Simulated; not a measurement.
# MoIr3: from a guess to a relaxed structure, part 2 of 2

The task: take a trial cell of MoIr3 to zero force and stress.

DFT PBE, scalar-relativistic, plane waves, PAW.

## Step 4: Spin check on a coarse mesh

input.yaml reads:

```yaml
crystal:
  lattice:
    - [4.249700369, 0.0, 0.0]
    - [-2.1248501845, 3.680348478, 0.0]
    - [0.0, 0.0, 5.0037976969]
  atoms:
    - { symbol: Mo, position: [0.6666666667, 0.3333333333, 0.5], spin: 1.0 }
    - { symbol: Ir, position: [0.3333333333, 0.6666666667, 0.5], spin: 1.0 }
    - { symbol: Ir, position: [0.0, 0.0, 0.2337877406], spin: 1.0 }
    - { symbol: Ir, position: [0.0, 0.0, 0.7662122594], spin: 1.0 }
basis:
  ecutwfc: 420
kpoints:
  mp_grid: { grid: [6, 6, 4] }
hamiltonian:
  xc: pbe
scf:
  occupations: { method: gaussian, width: 0.1 }
  lower_state_search: "off"
output:
  forces: true
  stress: true
  eigenvalues: true
  populations: true
magnetization:
  spin_polarized: true
```

On the command line:

```sh
dft run input.yaml --threads 1 --pin off --max-ram 2560MiB --backend cpu --events-out ev --progress --plain --runs-dir out
```

What it wrote (excerpt; [...] marks lines left out):

```text
[...]
SCF converged after 17 iterations
Magnetization: -0.0000 μB (32.5000 up, 32.5000 down)
Absolute magnetization: 0.0000 μB (∫|ρ↑−ρ↓|, with the PAW one-centre terms)
Spin contamination: 0.0000 ħ² per cell (⟨S²⟩ above its minimum at these occupations)
[...]
        0.014056       0.000000       0.000000
        0.000000       0.014056       0.000000
        0.000000       0.000000      -0.177822
  P = ⅓ Tr σ = -0.0499 GPa (-0.499 kbar)
--- Band table (eV; the first three rows and the last of 42) ---
[...]
--- Löwdin populations: 4 sites ---
  site symbol       q [e]    m [muB]
     0     Mo     14.0350    -0.0000
     1     Ir     16.7087    -0.0000
     2     Ir     16.8588     0.0000
     3     Ir     16.8588     0.0000
  spilling = 0.008288 (of n_electrons = 65.000000)
```

Wall time 21 s (1 thread of Intel Xeon Platinum 8259CL at 2.50GHz (Skylake/Cascade Lake), shared host); peak memory 0.44 GiB.

Per atom:

| atom | Löwdin electrons |
| --- | --- |
| Mo1 | 14.04 |
| Ir2 | 16.71 |
| Ir3 | 16.86 |
| Ir4 | 16.86 |

The Löwdin counts miss 0.54 of the 65 electrons, which the atomic orbitals do not span, so they are no charges.

The same cell is solved with trial moments on Ir and Mo. The largest site moment that stays is 0.00 μB and the cell's total 0.00 μB. The workflow keeps spin only above 0.25 μB on a site, so the next run goes without spin.

## Step 5: Full relaxation

The end of the coarse run is made exact in the group found at a tolerance of 0.06 Å and reduced to its primitive cell.

input.yaml reads:

```yaml
crystal:
  lattice:
    - [4.249700369, 0.0, 0.0]
    - [-2.1248501845, 3.680348478, 0.0]
    - [0.0, 0.0, 5.0037976969]
  atoms:
    - { symbol: Mo, position: [0.6666666667, 0.3333333333, 0.5] }
    - { symbol: Ir, position: [0.3333333333, 0.6666666667, 0.5] }
    - { symbol: Ir, position: [0.0, 0.0, 0.2337877406] }
    - { symbol: Ir, position: [0.0, 0.0, 0.7662122594] }
basis:
  ecutwfc: 420
kpoints:
  mp_grid: { grid: [12, 12, 10] }
hamiltonian:
  xc: pbe
scf:
  occupations: { method: gaussian, width: 0.1 }
output:
  forces: true
  stress: true
  eigenvalues: true
relax:
  adjacent_minimum: "off"
  f_tol: 0.01
  max_steps: 80
  cell: { stress_tol: 0.05 }
```

On the command line:

```sh
dft run input.yaml --threads 1 --pin off --max-ram 2560MiB --backend cpu --events-out ev --progress --plain --runs-dir out
```

What it wrote:

```text
Warning: RAYON_NUM_THREADS=1 ignored (pool sized by the plan → 1); use --threads N
[... 9 set-up lines as earlier in the session ...]
Crystal: 4 atoms, lattice volume = 78.261 Å³
Basis set: ecut = 420 eV, 1511 PW (Γ), exchange–correlation on 60×60×72 points (8 copies of the dense FFT grid, shifted against one another)
Bands: 39, of which v1, the nominal top of the filled ones, is band 33 counted from 1 (32 counted from 0)
[... 1 set-up line as earlier in the session ...]
Space group: P-6m2 (ITA 187), of the structure as read, at distance tolerance 4.3e-5 Å
k-points: 114 of 1440 (time reversal used)
[... 8 set-up lines as earlier in the session ...]
SCF iter   1: F=—  HF=-40759.572873 eV  |F-HF|=—  |Δ(HF+E_count)|=         —  Δρ=1.07e-2  dr2=1.03e-1  ethr=1.77e-3  ⟨swp⟩=5.9  Hψ=16132  notcnv=0
preconditioner: auto → LDOS  [metal: Δε(μ)=0.003 eV  Ē_g=5.118 eV  σ=0.100 eV  W_gap=0.02  n_scr=22 (ndim 8)  ℏωp=24.1 eV  f_vac=0.054  D(μ)=3.11/eV (n_scr^D=22)  β→1.0]
SCF iter   2: F=—  HF=-40759.576690 eV  |F-HF|=—  |Δ(HF+E_count)|=   3.82e-3  Δρ=7.07e-3  dr2=7.00e-2  ethr=1.59e-4  ⟨swp⟩=2.5  Hψ=7805  notcnv=0  defer=59
SCF iter   3: F=—  HF=-40759.569450 eV  |F-HF|=—  |Δ(HF+E_count)|=   7.24e-3  Δρ=1.33e-3  dr2=1.90e-3  ethr=1.08e-4  ⟨swp⟩=2.1  Hψ=5286  notcnv=0  defer=59
SCF iter   4: F=—  HF=-40759.569450 eV  |F-HF|=—  |Δ(HF+E_count)|=   1.16e-7  Δρ=2.84e-4  dr2=5.73e-5  ethr=2.92e-6  ⟨swp⟩=2.1  Hψ=5857  notcnv=0  defer=59
SCF iter   5: F=—  HF=-40759.569466 eV  |F-HF|=—  |Δ(HF+E_count)|=   1.60e-5  Δρ=4.61e-5  dr2=1.21e-6  ethr=8.82e-8  ⟨swp⟩=2.0  Hψ=6208  notcnv=0  defer=49
SCF iter   6: F=—  HF=-40759.569467 eV  |F-HF|=—  |Δ(HF+E_count)|=   9.71e-7  Δρ=1.65e-5  dr2=2.51e-7  ethr=1.54e-10  ⟨swp⟩=9.3  Hψ=20422  notcnv=0
SCF iter   7: F=-40759.569467 eV  HF=-40759.569467 eV  |F-HF|=1.19e-8  |Δ(HF+E_count)|=   4.16e-9  Δρ=4.54e-6  dr2=2.82e-8  ethr=1.54e-10  ⟨swp⟩=5.0  Hψ=15237  notcnv=0
SCF 1 converged in 7 iterations: F = -40759.569467 eV  dr2 = 2.82e-8
relax step   1: F+E_penalty+E_count = -40759.56946740 eV  Δ(F+E_penalty+E_count) = +0.000e0 eV  max|allowed force component| = 2.632e-1 eV/Å  Δτ_max = 0.0000 Å  P = -0.117 GPa  Ω = 78.261 Å³  (7 SCF iters, dr2 threshold 1.00e-7 eV, accepted)
Crystal: 4 atoms, lattice volume = 77.966 Å³
Basis set: ecut = 420 eV, 1499 PW (Γ), exchange–correlation on 60×60×72 points (8 copies of the dense FFT grid, shifted against one another)
[... 2 set-up lines as earlier in the session ...]
iter 1 solved again at ethr=7.34e-6 eV; its pass at ethr=3.10e-3 eV (dr2=4.77e-3 eV) is discarded
SCF iter   1: F=—  HF=-40759.569213 eV  |F-HF|=—  |Δ(HF+E_count)|=         —  Δρ=2.14e-3  dr2=4.25e-3  ethr=7.34e-6  ⟨swp⟩=2.0  Hψ=22311  notcnv=0
preconditioner: auto → LDOS  [metal: Δε(μ)=0.010 eV  Ē_g=5.159 eV  σ=0.100 eV  W_gap=0.06  n_scr=22 (ndim 8)  ℏωp=24.2 eV  f_vac=0.058  D(μ)=2.95/eV (n_scr^D=22)  β→1.0]
SCF iter   2: F=—  HF=-40759.569334 eV  |F-HF|=—  |Δ(HF+E_count)|=   1.21e-4  Δρ=1.47e-3  dr2=3.92e-3  ethr=6.54e-6  ⟨swp⟩=2.0  Hψ=7071  notcnv=0
SCF iter   3: F=—  HF=-40759.568615 eV  |F-HF|=—  |Δ(HF+E_count)|=   7.19e-4  Δρ=2.65e-4  dr2=6.36e-5  ethr=6.03e-6  ⟨swp⟩=2.0  Hψ=6425  notcnv=0
SCF iter   4: F=—  HF=-40759.568618 eV  |F-HF|=—  |Δ(HF+E_count)|=   2.61e-6  Δρ=6.83e-5  dr2=3.61e-6  ethr=9.78e-8  ⟨swp⟩=2.0  Hψ=7263  notcnv=0
SCF iter   5: F=-40759.568618 eV  HF=-40759.568618 eV  |F-HF|=3.66e-8  |Δ(HF+E_count)|=   1.35e-7  Δρ=1.53e-5  dr2=1.95e-7  ethr=6.15e-10  ⟨swp⟩=6.8  Hψ=19756  notcnv=0
SCF 2 converged in 5 iterations: F = -40759.568618 eV  dr2 = 1.95e-7
relax step   2: F+E_penalty+E_count = -40759.56861777 eV  Δ(F+E_penalty+E_count) = +8.496e-4 eV  max|allowed force component| = 3.306e-1 eV/Å  Δτ_max = 0.0151 Å  P = +0.566 GPa  Ω = 77.966 Å³  energy of the carried Pulay correction = +1.010e-4 eV  (5 SCF iters, dr2 threshold 4.00e-7 eV, rejected (line search))
Crystal: 4 atoms, lattice volume = 78.229 Å³
iter 1 solved again at ethr=2.31e-6 eV; its pass at ethr=3.10e-3 eV (dr2=1.50e-3 eV) is discarded
SCF iter   1: F=—  HF=-40759.573504 eV  |F-HF|=—  |Δ(HF+E_count)|=         —  Δρ=1.20e-3  dr2=1.55e-3  ethr=2.31e-6  ⟨swp⟩=2.5  Hψ=21268  notcnv=0
preconditioner: auto → LDOS  [metal: Δε(μ)=0.008 eV  Ē_g=5.139 eV  σ=0.100 eV  W_gap=0.05  n_scr=22 (ndim 8)  ℏωp=24.1 eV  f_vac=0.058  D(μ)=3.10/eV (n_scr^D=22)  β→1.0]
SCF iter   2: F=—  HF=-40759.573528 eV  |F-HF|=—  |Δ(HF+E_count)|=   2.44e-5  Δρ=8.77e-4  dr2=1.36e-3  ethr=2.31e-6  ⟨swp⟩=2.0  Hψ=7073  notcnv=0
SCF iter   3: F=—  HF=-40759.573280 eV  |F-HF|=—  |Δ(HF+E_count)|=   2.48e-4  Δρ=1.43e-4  dr2=1.89e-5  ethr=2.10e-6  ⟨swp⟩=2.0  Hψ=6406  notcnv=0
SCF iter   4: F=—  HF=-40759.573287 eV  |F-HF|=—  |Δ(HF+E_count)|=   6.25e-6  Δρ=3.65e-5  dr2=9.62e-7  ethr=2.91e-8  ⟨swp⟩=2.0  Hψ=7256  notcnv=0
SCF iter   5: F=—  HF=-40759.573294 eV  |F-HF|=—  |Δ(HF+E_count)|=   7.17e-6  Δρ=8.46e-6  dr2=6.33e-8  ethr=1.48e-9  ⟨swp⟩=2.0  Hψ=6320  notcnv=0
SCF iter   6: F=—  HF=-40759.573294 eV  |F-HF|=—  |Δ(HF+E_count)|=   3.46e-8  Δρ=2.75e-6  dr2=7.77e-9  ethr=9.74e-11  ⟨swp⟩=2.0  Hψ=6293  notcnv=0
SCF iter   7: F=—  HF=-40759.573294 eV  |F-HF|=—  |Δ(HF+E_count)|=  4.37e-10  Δρ=7.93e-7  dr2=5.37e-10  ethr=1.20e-11  ⟨swp⟩=2.0  Hψ=6334  notcnv=0
SCF iter   8: F=-40759.573294 eV  HF=-40759.573294 eV  |F-HF|=1.46e-11  |Δ(HF+E_count)|=  2.11e-10  Δρ=2.05e-7  dr2=3.01e-11  ethr=1.00e-12  ⟨swp⟩=3.9  Hψ=18543  notcnv=0
SCF 3 converged in 8 iterations: F = -40759.573294 eV  dr2 = 3.01e-11
relax step   3: F+E_penalty+E_count = -40759.57329373 eV  Δ(F+E_penalty+E_count) = -3.826e-3 eV  max|allowed force component| = 1.354e-2 eV/Å  Δτ_max = 0.0069 Å  P = -0.119 GPa  Ω = 78.229 Å³  energy of the carried Pulay correction = +1.096e-5 eV  (8 SCF iters, accepted)
Crystal: 4 atoms, lattice volume = 78.169 Å³
iter 1 solved again at ethr=1.47e-8 eV; its pass at ethr=3.10e-3 eV (dr2=9.57e-6 eV) is discarded
SCF iter   1: F=—  HF=-40759.573326 eV  |F-HF|=—  |Δ(HF+E_count)|=         —  Δρ=7.65e-5  dr2=1.04e-5  ethr=1.47e-8  ⟨swp⟩=2.0  Hψ=18187  notcnv=0
preconditioner: auto → LDOS  [metal: Δε(μ)=0.013 eV  Ē_g=5.144 eV  σ=0.100 eV  W_gap=0.07  n_scr=22 (ndim 8)  ℏωp=24.1 eV  f_vac=0.058  D(μ)=3.09/eV (n_scr^D=22)  β→1.0]
SCF iter   2: F=—  HF=-40759.573333 eV  |F-HF|=—  |Δ(HF+E_count)|=   7.72e-6  Δρ=7.71e-5  dr2=1.06e-5  ethr=1.47e-8  ⟨swp⟩=2.1  Hψ=7312  notcnv=0
SCF iter   3: F=—  HF=-40759.573331 eV  |F-HF|=—  |Δ(HF+E_count)|=   1.95e-6  Δρ=1.21e-5  dr2=1.84e-7  ethr=1.47e-8  ⟨swp⟩=2.0  Hψ=6429  notcnv=0
SCF iter   4: F=-40759.573331 eV  HF=-40759.573331 eV  |F-HF|=5.20e-9  |Δ(HF+E_count)|=   4.82e-8  Δρ=2.57e-6  dr2=6.71e-9  ethr=5.59e-11  ⟨swp⟩=5.1  Hψ=16035  notcnv=0
SCF 4 converged in 4 iterations: F = -40759.573331 eV  dr2 = 6.71e-9
relax step   4: F+E_penalty+E_count = -40759.57333137 eV  Δ(F+E_penalty+E_count) = -3.764e-5 eV  max|allowed force component| = 4.343e-3 eV/Å  Δτ_max = 0.0003 Å  P = +0.048 GPa  Ω = 78.169 Å³  energy of the carried Pulay correction = +3.164e-5 eV  (4 SCF iters, dr2 threshold 3.64e-8 eV, accepted)
Crystal: 4 atoms, lattice volume = 78.186 Å³
iter 1 solved again at ethr=6.51e-10 eV; its pass at ethr=3.10e-3 eV (dr2=4.23e-7 eV) is discarded
SCF iter   1: F=—  HF=-40759.573321 eV  |F-HF|=—  |Δ(HF+E_count)|=         —  Δρ=1.81e-5  dr2=5.90e-7  ethr=6.51e-10  ⟨swp⟩=3.3  Hψ=19935  notcnv=0
preconditioner: auto → LDOS  [metal: Δε(μ)=0.012 eV  Ē_g=5.142 eV  σ=0.100 eV  W_gap=0.07  n_scr=22 (ndim 8)  ℏωp=24.1 eV  f_vac=0.058  D(μ)=3.09/eV (n_scr^D=22)  β→1.0]
SCF iter   2: F=—  HF=-40759.573329 eV  |F-HF|=—  |Δ(HF+E_count)|=   7.46e-6  Δρ=1.93e-5  dr2=6.67e-7  ethr=6.51e-10  ⟨swp⟩=2.0  Hψ=7737  notcnv=0
SCF iter   3: F=—  HF=-40759.573329 eV  |F-HF|=—  |Δ(HF+E_count)|=   1.35e-7  Δρ=2.73e-6  dr2=9.34e-9  ethr=6.51e-10  ⟨swp⟩=2.1  Hψ=6682  notcnv=0
SCF iter   4: F=-40759.573328 eV  HF=-40759.573328 eV  |F-HF|=2.76e-10  |Δ(HF+E_count)|=   2.68e-9  Δρ=5.40e-7  dr2=3.16e-10  ethr=1.19e-11  ⟨swp⟩=4.1  Hψ=14250  notcnv=0
SCF 5 converged in 4 iterations: F = -40759.573328 eV  dr2 = 3.16e-10
relax step   5: F+E_penalty+E_count = -40759.57332850 eV  Δ(F+E_penalty+E_count) = +2.875e-6 eV  max|allowed force component| = 3.070e-4 eV/Å  Δτ_max = 0.0001 Å  P = -0.000 GPa  Ω = 78.186 Å³  energy of the carried Pulay correction = +2.582e-5 eV  (4 SCF iters, dr2 threshold 7.75e-9 eV, accepted)
Initial wavefunctions: pseudopotential atomic-orbital guess (no wavefunctions were taken with the density)
iter 1 solved again at ethr=9.79e-8 eV; its pass at ethr=3.10e-3 eV (dr2=6.36e-5 eV) is discarded
SCF iter   1: F=—  HF=-40759.573261 eV  |F-HF|=—  |Δ(HF+E_count)|=         —  Δρ=4.17e-5  dr2=5.39e-8  ethr=9.79e-8  ⟨swp⟩=4.1  Hψ=29744  notcnv=0
SCF iter   2: F=—  HF=-40759.573278 eV  |F-HF|=—  |Δ(HF+E_count)|=   1.68e-5  Δρ=4.49e-6  dr2=1.30e-8  ethr=8.29e-11  ⟨swp⟩=2.9  Hψ=9333  notcnv=0
SCF iter   3: F=—  HF=-40759.573278 eV  |F-HF|=—  |Δ(HF+E_count)|=   5.57e-9  Δρ=1.59e-6  dr2=2.25e-9  ethr=2.01e-11  ⟨swp⟩=2.8  Hψ=8054  notcnv=0
SCF iter   4: F=—  HF=-40759.573278 eV  |F-HF|=—  |Δ(HF+E_count)|=   2.55e-9  Δρ=3.48e-7  dr2=6.78e-11  ethr=3.46e-12  ⟨swp⟩=1.8  Hψ=5111  notcnv=0
SCF iter   5: F=-40759.573278 eV  HF=-40759.573278 eV  |F-HF|=7.28e-12  |Δ(HF+E_count)|=  5.82e-11  Δρ=6.53e-8  dr2=2.68e-12  ethr=1.00e-12  ⟨swp⟩=5.8  Hψ=16345  notcnv=0
SCF 6 converged in 5 iterations: F = -40759.573278 eV  dr2 = 2.68e-12
relax step   6: F+E_penalty+E_count = -40759.57327776 eV  Δ(F+E_penalty+E_count) = +5.074e-5 eV  max|allowed force component| = 3.430e-4 eV/Å  Δτ_max = 0.0000 Å  P = +0.001 GPa  Ω = 78.186 Å³  stress off target by 6.46e-3 GPa  SCF on the basis re-selected at this cell (its energy is not comparable with the rows above)  (5 SCF iters)
basis re-selected at this cell: Δ(F+E_penalty+E_count) = +5.074e-5 eV, ΔP = +0.001 GPa vs the last step (what re-selecting the basis moved, of the pressure what is left beyond the Pulay correction that the steps carried, after the strain that the cell walked since its last selection, with what the two solves' SCF thresholds leave and, on support functions, any second-order correction that the steps lacked; it is no measure of the basis error at this ecutwfc). This SCF's stress stands 6.46e-3 GPa from its target on what of the cell is left free (relax.cell.stress_tol is 5.00e-2 GPa) and its largest allowed force component is 3.43e-4 eV/Å (relax.f_tol is 1.00e-2 eV/Å): within both
SCF converged after 5 iterations
Free energy (F): -40759.573278 eV
Harris-Foulkes:  -40759.573278 eV  (|F-HF|=7.28e-12)
Internal energy: -40759.557816 eV  (E = F + TS)
E sigma→0 (E₀):  -40759.565547 eV
Entropy (-TS):   -0.015461 eV (-3.865 meV/atom)
Fermi energy:    16.802487 eV
--- Per-component energies (eV) ---
  E_band       = -797.808760
  E_kinetic    = 2303.123704
  E_local      = -6734.466834  (includes V_loc(G=0)·N_el)
  E_nonlocal   = 363.661600
  E_hartree    = 2616.761896
  E_xc         = -982.794656
  E_vxc        = -1122.931502  (∫ρ·V_xc dr)
  E_paw        = -30872.126526  (= ΣΔE_a)
  E_vpaw       = -840.719688  (= ΣTr[D̂ρ^β])
  E_aug_tail   = 0.000224  (compensation charges beyond the density's cutoff)
  E_ewald      = -7453.717224
  E_smearing   = -0.015461  (= −TS)
  E_closure    = -0.000000  (closes the sum)
  Σ components = -40759.573278   (vs F -40759.573278, Δ=0.00e0)
--- Forces (eV/Å), atoms counted from 1 ---
  atom   1  Mo     0.00000000    -0.00000000    -0.00000000
  atom   2  Ir    -0.00000000     0.00000000     0.00000000
  atom   3  Ir     0.00000000     0.00000000    -0.00034305
  atom   4  Ir     0.00000000     0.00000000     0.00034305
  max |Σ_I F_I| component: 3.04e-16 eV/Å
--- Stress (GPa, compression-positive) ---
       -0.002206      -0.000000      -0.000000
       -0.000000      -0.002206      -0.000000
       -0.000000      -0.000000       0.006456
  P = ⅓ Tr σ = 0.0007 GPa (0.007 kbar)
--- Band table (eV; the first three rows and the last of 114) ---
  k-point 0: bands = ["-75.6510", "-75.5914", "-75.5049", "-44.5660", "-33.2459", "-32.6783", "-32.6783", "-32.4131", "-32.3268", "-32.3268", "-32.2379", "-32.2379", "-32.1166", "-18.6661", "-18.6661", "-18.6529", "8.0685", "10.9646", "10.9646", "10.9866", "12.0931", "12.0931", "13.0855", "13.6184", "13.6184", "14.1218", "14.6077", "14.6077", "15.4986", "15.4986", "16.2388", "16.2388", "16.7444", "17.3914", "17.3914", "18.4980", "18.4980", "20.1669", "22.1385"]
  k-point 1: bands = ["-75.6507", "-75.5905", "-75.5061", "-44.5660", "-33.2266", "-32.6776", "-32.6776", "-32.4131", "-32.3273", "-32.3273", "-32.2382", "-32.2382", "-32.1381", "-18.6661", "-18.6661", "-18.6529", "8.1498", "11.0164", "11.0164", "11.0733", "12.0609", "12.0609", "13.0511", "13.6696", "13.6696", "14.0399", "14.5788", "14.5788", "15.3495", "15.3495", "16.2758", "16.2758", "16.7634", "17.4428", "17.4428", "18.4827", "18.4827", "19.6428", "22.5559"]
  k-point 2: bands = ["-75.6501", "-75.5879", "-75.5094", "-44.5659", "-33.1723", "-32.6758", "-32.6758", "-32.4132", "-32.3285", "-32.3285", "-32.2389", "-32.2389", "-32.1984", "-18.6661", "-18.6661", "-18.6532", "8.3729", "11.1646", "11.1646", "11.3325", "11.9843", "11.9843", "12.9342", "13.7952", "13.7952", "13.8482", "14.4386", "14.4386", "15.0984", "15.0984", "16.3052", "16.3052", "16.7777", "17.5536", "17.5536", "18.4478", "18.4478", "18.6445", "23.3036"]
  k-point 113: bands = ["-75.6463", "-75.5794", "-75.5217", "-44.5724", "-32.9761", "-32.6965", "-32.6669", "-32.4786", "-32.3724", "-32.3341", "-32.2713", "-32.2570", "-32.2188", "-18.6973", "-18.6529", "-18.6438", "10.3776", "11.3619", "11.4286", "11.9778", "12.9074", "13.1000", "13.2867", "13.3871", "13.4071", "13.8919", "14.2787", "14.4011", "14.5366", "14.5414", "14.8875", "15.3972", "15.6599", "17.2848", "17.3885", "17.7286", "18.7747", "19.9399", "20.0176"]
--- Relaxed structure (5 steps of the walk, 4 accepted, 1 SCFs on fresh bases) ---
  F+E_penalty+E_count = -40759.57327776 eV   max|allowed force component| = 3.430e-4 eV/Å   (the final SCF, on the basis selected at the relaxed cell)
  cell:  # Å, volume = 78.1857 Å³
    - [4.258397976159662, 9.656283744532679e-19, -3.826894237662425e-34]
    - [-2.129198988079831, 3.6878808267785077, -1.4007405085807308e-34]
    - [-4.505965811718862e-34, -4.505965811718862e-34, 4.978566895772053]
  atoms:
    - { symbol: Mo, position: [0.6666666666666666, 0.3333333333333333, 0.4999999999999999] }
    - { symbol: Ir, position: [0.3333333333333333, 0.6666666666666667, 0.4999999999999999] }
    - { symbol: Ir, position: [-7.91436626628406e-35, -2.0441444309437377e-35, 0.235223263441807] }
    - { symbol: Ir, position: [5.744010727262083e-35, 1.0166211636560186e-34, 0.7647767365581928] }
```

Wall time 2.7 min (1 thread of Intel Xeon Platinum 8259CL at 2.50GHz (Skylake/Cascade Lake), shared host); peak memory 0.59 GiB.

Step by step:

```csv
step,energy from step 1 (eV/cell),largest force component (eV/Å),pressure (GPa),volume (Å³)
1,0.0000,0.2632,-0.12,78.26
2,0.0008,0.3306,0.57,77.97
3,-0.0038,0.0135,-0.12,78.23
4,-0.0039,0.0043,0.05,78.17
5,-0.0039,0.0003,0.00,78.19
6,-0.0038,0.0003,0.00,78.19
```

Step 1 is the start. Step 6 repeats the geometry before it on a plane-wave basis chosen anew for that cell, so its energy need not be comparable with the rows above. Step 2 was tried and not accepted.

|  | before | after | change |
| --- | --- | --- | --- |
| a (Å) | 4.250 | 4.258 | +0.2 % |
| b (Å) | 4.250 | 4.258 | +0.2 % |
| c (Å) | 5.004 | 4.979 | -0.5 % |
| volume (Å³/atom) | 19.57 | 19.55 | -0.1 % |
| shortest distance (Å) | 2.340 | 2.342 | +0.1 % |
| space group (0.01 Å) | P-6m2 | P-6m2 | same |

Forces and stress were held to the start's 12 operations: a distortion of lower symmetry was not tested.

## Step 6: Changed: pseudopotentials.kind paw, pseudopotentials.source jth

input.yaml reads:

```yaml
crystal:
  lattice:
    - [4.2583979762, 0.0, 0.0]
    - [-2.1291989881, 3.6878808268, 0.0]
    - [0.0, 0.0, 4.9785668958]
  atoms:
    - { symbol: Mo, position: [0.6666666667, 0.3333333333, 0.5] }
    - { symbol: Ir, position: [0.3333333333, 0.6666666667, 0.5] }
    - { symbol: Ir, position: [0.0, 0.0, 0.2352232634] }
    - { symbol: Ir, position: [0.0, 0.0, 0.7647767366] }
basis:
  ecutwfc: 420
kpoints:
  mp_grid: { grid: [12, 12, 10] }
hamiltonian:
  xc: pbe
  pseudopotentials: { kind: paw, source: jth }
scf:
  occupations: { method: gaussian, width: 0.1 }
output:
  forces: true
  eigenvalues: true
  stress: true
```

On the command line:

```sh
dft run input.yaml --threads 1 --pin off --max-ram 2560MiB --backend cpu --events-out ev --progress --plain --runs-dir out
```

What it wrote (excerpt; [...] marks lines left out):

```text
Warning: basis.ecutwfc = 420 eV is below the records' recommended 1800 eV, and the density's cutoff is lower with it unless basis.ecutrho_ratio is high enough to keep the records' density cutoff: compare with a run at a higher cutoff
Warning: <dir> the checks of this Mo dataset prove no rule for summing its radial tables, as where they were carried onto another mesh than they were made on, and Gregory's rule is taken, under which a leading mesh point left out moves its sums only by what lay on the interval it spanned. [...]
Warning: <dir> the checks of this Ir dataset prove no rule for summing its radial tables, as where they were carried onto another mesh than they were made on, and Gregory's rule is taken, under which a leading mesh point left out moves its sums only by what lay on the interval it spanned. [...]
Warning: RAYON_NUM_THREADS=1 ignored (pool sized by the plan → 1); use --threads N
[...]
SCF iter   9: F=-38426.798826 eV  HF=-38426.798826 eV  |F-HF|=8.29e-9  |Δ(HF+E_count)|=   1.01e-6  Δρ=9.98e-6  dr2=5.95e-8  ethr=1.69e-10  ⟨swp⟩=43.0  Hψ=42994  notcnv=0
[...]
SCF converged after 9 iterations
Free energy (F): -38426.798826 eV
[...]
E sigma→0 (E₀):  -38426.791114 eV
Entropy (-TS):   -0.015424 eV (-3.856 meV/atom)
Fermi energy:    16.428257 eV
[...]
--- Forces (eV/Å), atoms counted from 1 ---
  atom   1  Mo    -0.00000000     0.00000000    -0.00000000
  atom   2  Ir     0.00000000    -0.00000000     0.00000000
  atom   3  Ir     0.00000000    -0.00000000     0.08977542
  atom   4  Ir     0.00000000    -0.00000000    -0.08977542
[...]
--- Stress (GPa, compression-positive) ---
        0.136153       0.000000       0.000000
        0.000000       0.136153       0.000000
        0.000000       0.000000       0.238784
  P = ⅓ Tr σ = 0.1704 GPa (1.704 kbar)
--- Band table (eV; the first three rows and the last of 114) ---
[...]
```

Run time: 53 s. Hardware: 1 thread of Intel Xeon Platinum 8259CL at 2.50GHz (Skylake/Cascade Lake), shared host; peak memory 0.51 GiB.

| run | ending | energy change | pressure (GPa) | gap (eV) | force (eV/Å) | cycles | time |
| --- | --- | --- | --- | --- | --- | --- | --- |
| step 5 | converged | - | 0.0 | 0.00 | 0.00 | - | 2.7 min |
| variant | converged | not comparable | 0.2 | 0.00 | 0.09 | 9 | 53 s |

After a change of potentials the difference of the totals has no physical meaning; the largest force goes from 0.00 to 0.09 eV/Å. The cutoff is far under what these potentials recommend, so these values carry a basis error that can be large.

## Step 7: What came out

What follows sums up all 2 parts. Changes of volume or cell count from the first structure of part 1.

| quantity | value |
| --- | --- |
| symmetry at the end (tolerance 0.05 Å) | space group P-6m2 (No. 187) |
| conventional cell | a = 4.258 Å, b = 4.258 Å, c = 4.979 Å, α = 90.00°, β = 90.00°, γ = 120.00° |
| volume | 19.55 Å³/atom |
| energy over the elements | +0.60 eV/atom |
| gap on the mesh | none (metal) |

In words: The space group P-6m2 (No. 187) is kept, and the volume per atom grows by 16.3 % from the first guess. With a positive formation energy it can't be a ground state. No finished test with a distortion of lower symmetry is shown, so the end may be a saddle point. The runs treat Ir without spin-orbit coupling. Other magnetic orders were not searched.
